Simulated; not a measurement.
# Hf: candidate structures, part 2 of 2

Which of 2 starting structures gives the lowest energy for Hf? Each is relaxed alike.

DFT PBE, scalar-relativistic, plane waves, PAW. The steps go on from the part before.

## 4. The relaxation (candidate A)

File input.yaml:

```yaml
crystal:
  lattice:
    - [5.0647968946, 0.0, 0.0]
    - [-2.5323984473, 4.3862427757, 0.0]
    - [0.0, 0.0, 2.7937560695]
  atoms:
    - { symbol: Hf, position: [0.3333333333, 0.6666666667, 0.0] }
    - { symbol: Hf, position: [0.6666666667, 0.3333333333, 0.0] }
basis:
  ecutwfc: 420
kpoints:
  mp_grid: { grid: [12, 12, 20] }
hamiltonian:
  xc: pbe
scf:
  occupations: { method: gaussian, width: 0.1 }
output:
  forces: true
  stress: true
  eigenvalues: true
relax:
  adjacent_minimum: "off"
  f_tol: 0.01
  max_steps: 80
  cell: { stress_tol: 0.05 }
```

What it wrote, shortened:

```text
Warning: RAYON_NUM_THREADS=1 ignored (pool sized by the plan → 1); use --threads N
[...]
Pseudopotentials: kind: paw
Pseudopotential: Hf, paw, valence charge 26, recommended cutoff 420 eV (normal), Hf.paw
Functional definition: PBE
[...]
Crystal: 2 atoms, lattice volume = 62.064 Å³
Basis set: ecut = 420 eV, 1251 PW (Γ), exchange–correlation on 72×72×40 points (8 copies of the dense FFT grid, shifted against one another)
Bands: 32, of which v1, the nominal top of the filled ones, is band 26 counted from 1 (25 counted from 0)
Symmetry: 24 space group operations
Space group: P6/mmm (ITA 191), of the structure as read, at distance tolerance 4.0e-5 Å
k-points: 209 of 2880
[...]
SCF iter   1: F=—  HF=-31439.264615 eV  |F-HF|=—  |Δ(HF+E_count)|=         —  Δρ=3.70e-3  dr2=7.40e-3  ethr=1.77e-3  ⟨swp⟩=3.7  Hψ=21342  notcnv=0
[...]
E sigma→0 (E₀):  -31439.256701 eV
Entropy (-TS):   -0.020074 eV (-10.037 meV/atom)
Fermi energy:    12.975171 eV
[...]
--- Forces (eV/Å), atoms counted from 1 ---
  atom   1  Hf    -0.00000000     0.00000000     0.00000000
  atom   2  Hf     0.00000000    -0.00000000     0.00000000
[...]
--- Stress (GPa, compression-positive) ---
        0.019436      -0.000000       0.000000
        0.000000       0.019436       0.000000
        0.000000       0.000000       0.036977
  P = ⅓ Tr σ = 0.0253 GPa (0.253 kbar)
--- Band table (eV; the first three rows and the last of 209) ---
[...]
--- Relaxed structure (2 steps of the walk, 2 accepted, 1 SCFs on fresh bases) ---
  F+E_penalty+E_count = -31439.26673835 eV   max|allowed force component| = 3.701e-17 eV/Å   (the final SCF, on the basis selected at the relaxed cell)
  cell:  # Å, volume = 62.2952 Å³
    - [5.0878216003562144, 0.0, 0.0]
    - [-2.5439108001781072, 4.406182755831679, 0.0]
    - [0.0, 0.0, 2.7788198178553722]
  atoms:
    - { symbol: Hf, position: [0.3333333333333333, 0.6666666666666666, 0.0] }
    - { symbol: Hf, position: [0.6666666666666666, 0.3333333333333333, 0.0] }
```

Wall time 31 s (1 thread of an x86-64 CPU, shared host); peak memory 0.62 GiB.

Relaxation path:

| step | E - E(step 1) (eV/cell) | largest force component (eV/Å) | pressure (GPa) | volume (Å³) |
| --- | --- | --- | --- | --- |
| 1 | 0.0000 | 0.0000 | 0.03 | 62.06 |
| 2 | -0.0013 | 0.0000 | 0.03 | 62.30 |
| 3 | -0.0013 | 0.0000 | 0.03 | 62.30 |

Step 1 is the start. Step 3 repeats the geometry before it on a plane-wave basis chosen anew for that cell, so its energy need not be comparable with the rows above.

|  | before | after | change |
| --- | --- | --- | --- |
| a (Å) | 5.065 | 5.088 | +0.5 % |
| b (Å) | 5.065 | 5.088 | +0.5 % |
| c (Å) | 2.794 | 2.779 | -0.5 % |
| volume (Å³/atom) | 31.03 | 31.15 | +0.4 % |
| shortest distance (Å) | 2.794 | 2.779 | -0.5 % |
| space group (0.01 Å) | P6/mmm | P6/mmm | same |

The run keeps the 24 symmetry operations of the start, so it could not have lowered the symmetry.

## 5. Candidate B: beta-tungsten (A15) type (Pm-3n, No. 223)

The structure is cubic, space group Pm-3n (No. 223). The conventional cell has a = 5.652 Å, b = 5.652 Å, c = 5.652 Å, α = 90.00°, β = 90.00°, γ = 90.00°. Around Hf (site symmetry m-3) lie 12 Hf at 3.16 Å. Around Hf (site symmetry -4m2) lie 6 Hf at 2.83 to 3.16 Å.

```cif
data_structure
_symmetry_space_group_name_H-M 'Pm-3n'
_symmetry_Int_Tables_number 223
_cell_length_a 5.6516
_cell_length_b 5.6516
_cell_length_c 5.6516
_cell_angle_alpha 90.000
_cell_angle_beta 90.000
_cell_angle_gamma 90.000
_cell_volume 180.51
loop_
_atom_site_label
_atom_site_type_symbol
_atom_site_symmetry_multiplicity
_atom_site_Wyckoff_symbol
_atom_site_fract_x
_atom_site_fract_y
_atom_site_fract_z
_atom_site_occupancy
Hf1 Hf 2 a 0.50000 0.50000 0.50000 1
Hf2 Hf 6 c 0.25000 0.00000 0.50000 1
```

## 6. A first look at the start (candidate B)

File input.yaml:

```yaml
crystal:
  lattice:
    - [5.6515752618, 0.0, 0.0]
    - [0.0, 5.6515752618, 0.0]
    - [0.0, 0.0, 5.6515752618]
  atoms:
    - { symbol: Hf, position: [0.5, 0.5, 0.5] }
    - { symbol: Hf, position: [0.0, 0.0, 0.0] }
    - { symbol: Hf, position: [0.25, 0.0, 0.5] }
    - { symbol: Hf, position: [0.5, 0.25, 0.0] }
    - { symbol: Hf, position: [0.5, 0.75, 0.0] }
    - { symbol: Hf, position: [0.75, 0.0, 0.5] }
    - { symbol: Hf, position: [0.0, 0.5, 0.75] }
    - { symbol: Hf, position: [0.0, 0.5, 0.25] }
basis:
  ecutwfc: 420
kpoints:
  mp_grid: { grid: [4, 4, 4] }
hamiltonian:
  xc: pbe
scf:
  occupations: { method: gaussian, width: 0.1 }
  lower_state_search: "off"
output:
  forces: true
  stress: true
  eigenvalues: true
```

What it wrote, shortened:

```text
[...]
SCF converged after 8 iterations
Free energy (F): -125768.956503 eV
[...]
E sigma→0 (E₀):  -125768.901148 eV
Entropy (-TS):   -0.110711 eV (-13.839 meV/atom)
Fermi energy:    19.198891 eV
[...]
--- Forces (eV/Å), atoms counted from 1 ---
  atom   1  Hf     0.00000000    -0.00000000     0.00000000
  atom   2  Hf     0.00000000    -0.00000000    -0.00000000
  atom   3  Hf    -0.00000000     0.00000000     0.00000000
  atom   4  Hf     0.00000000     0.00000000     0.00000000
  atom   5  Hf    -0.00000000     0.00000000     0.00000000
  atom   6  Hf     0.00000000    -0.00000000     0.00000000
  atom   7  Hf     0.00000000     0.00000000    -0.00000000
  atom   8  Hf     0.00000000     0.00000000    -0.00000000
[...]
--- Stress (GPa, compression-positive) ---
       -0.360777      -0.000000      -0.000000
       -0.000000      -0.360777      -0.000000
       -0.000000      -0.000000      -0.360777
  P = ⅓ Tr σ = -0.3608 GPa (-3.608 kbar)
--- Band table (eV; the first three rows and the last of 10) ---
[...]
```

Run time: 6.6 s. Hardware: 1 thread of an x86-64 CPU, shared host; peak memory 0.57 GiB.

From the probe: pressure -0.4 GPa, largest force 0.00 eV/Å, gap on this mesh none (metal). The gap decides the next run's mesh: 8×8×8 points.

## 7. Relaxing cell and atoms (candidate B)

input.yaml, as its differences from that of step 6:

```diff
@@ -17,3 +17,3 @@
 kpoints:
-  mp_grid: { grid: [4, 4, 4] }
+  mp_grid: { grid: [8, 8, 8] }
 hamiltonian:
@@ -22,3 +22,2 @@
   occupations: { method: gaussian, width: 0.1 }
-  lower_state_search: "off"
 output:
@@ -27 +26,6 @@
   eigenvalues: true
+relax:
+  adjacent_minimum: "off"
+  f_tol: 0.01
+  max_steps: 80
+  cell: { stress_tol: 0.05 }
```

What it wrote, shortened:

```text
Warning: RAYON_NUM_THREADS=1 ignored (pool sized by the plan → 1); use --threads N
[...]
Pseudopotentials: kind: paw
Pseudopotential: Hf, paw, valence charge 26, recommended cutoff 420 eV (normal), Hf.paw
Functional definition: PBE
[...]
Crystal: 8 atoms, lattice volume = 180.513 Å³
Basis set: ecut = 420 eV, 3575 PW (Γ), exchange–correlation on 80×80×80 points (8 copies of the dense FFT grid, shifted against one another)
Bands: 125, of which v1, the nominal top of the filled ones, is band 104 counted from 1 (103 counted from 0)
Symmetry: 48 space group operations
Space group: Pm-3n (ITA 223), of the structure as read, at distance tolerance 5.7e-5 Å
k-points: 35 of 512
[...]
SCF iter   1: F=—  HF=-125768.987567 eV  |F-HF|=—  |Δ(HF+E_count)|=         —  Δρ=3.88e-3  dr2=4.34e-2  ethr=1.77e-3  ⟨swp⟩=4.6  Hψ=12487  notcnv=0  defer=74
[...]
  cell:  # Å, volume = 180.0243 Å³
    - [5.6464703809644154, -6.419766481290786e-35, -6.419766481290786e-35]
    - [-6.419766481290786e-35, 5.6464703809644154, 7.222237291452134e-35]
    - [-6.419766481290786e-35, 7.222237291452134e-35, 5.6464703809644154]
  atoms:
    - { symbol: Hf, position: [0.49999999999999994, 0.49999999999999994, 0.49999999999999994] }
    - { symbol: Hf, position: [-3.0221543775403876e-36, 4.4372076201556717e-38, 6.766741620737369e-37] }
    - { symbol: Hf, position: [0.24999999999999997, -7.76511333527239e-36, 0.49999999999999994] }
    - { symbol: Hf, position: [0.49999999999999994, 0.24999999999999997, 6.766741620737372e-37] }
    - { symbol: Hf, position: [0.49999999999999994, 0.7500000000000001, 5.879300096706242e-37] }
    - { symbol: Hf, position: [0.7500000000000001, 1.4953389679924546e-35, 0.49999999999999994] }
    - { symbol: Hf, position: [2.6630178857840418e-36, 0.49999999999999994, 0.7500000000000001] }
    - { symbol: Hf, position: [8.881348377217796e-37, 0.49999999999999994, 0.24999999999999997] }
```

Wall time 99 s (1 thread of an x86-64 CPU, shared host); peak memory 0.85 GiB.

The steps of the relaxation:

```csv
step,energy from step 1 (eV/cell),largest force component (eV/Å),pressure (GPa),volume (Å³)
1,0.0000,0.0000,-0.25,180.51
2,0.0001,0.0000,0.37,179.31
3,-0.0005,0.0000,0.00,180.02
4,-0.0004,0.0000,0.00,180.02
```

Step 1 is the start. Step 4 repeats the geometry before it on a plane-wave basis chosen anew for that cell, so its energy need not be comparable with the rows above.

|  | before | after | change |
| --- | --- | --- | --- |
| a (Å) | 5.652 | 5.646 | -0.1 % |
| b (Å) | 5.652 | 5.646 | -0.1 % |
| c (Å) | 5.652 | 5.646 | -0.1 % |
| volume (Å³/atom) | 22.56 | 22.50 | -0.3 % |
| shortest distance (Å) | 2.826 | 2.823 | -0.1 % |
| space group (0.01 Å) | Pm-3n | Pm-3n | same |

Forces and stress were held to the start's 48 operations: a distortion of lower symmetry was not tested.

## 8. Results

The summary covers parts 1 to 2. Changes of volume or cell count from the first structure of part 1.

```
candidate                                      start  space group at the end  atoms  volume (Å³/atom)  energy above the lowest (meV/atom)  gap on the mesh (eV)
        B  beta-tungsten (A15) type (Pm-3n, No. 223)                   Pm-3n      8             22.50                                 0.0                  0.00
        A       lonsdaleite type (P6_3/mmc, No. 194)                  P6/mmm      2             31.15                              1487.6                  0.00
```

B (Pm-3n) is lowest, 1488 meV/atom under A. The ranking holds among these candidates alone. Candidate A ended in another space group than at the start: P6_3/mmc to P6/mmm. The runs treat Hf without spin-orbit coupling.
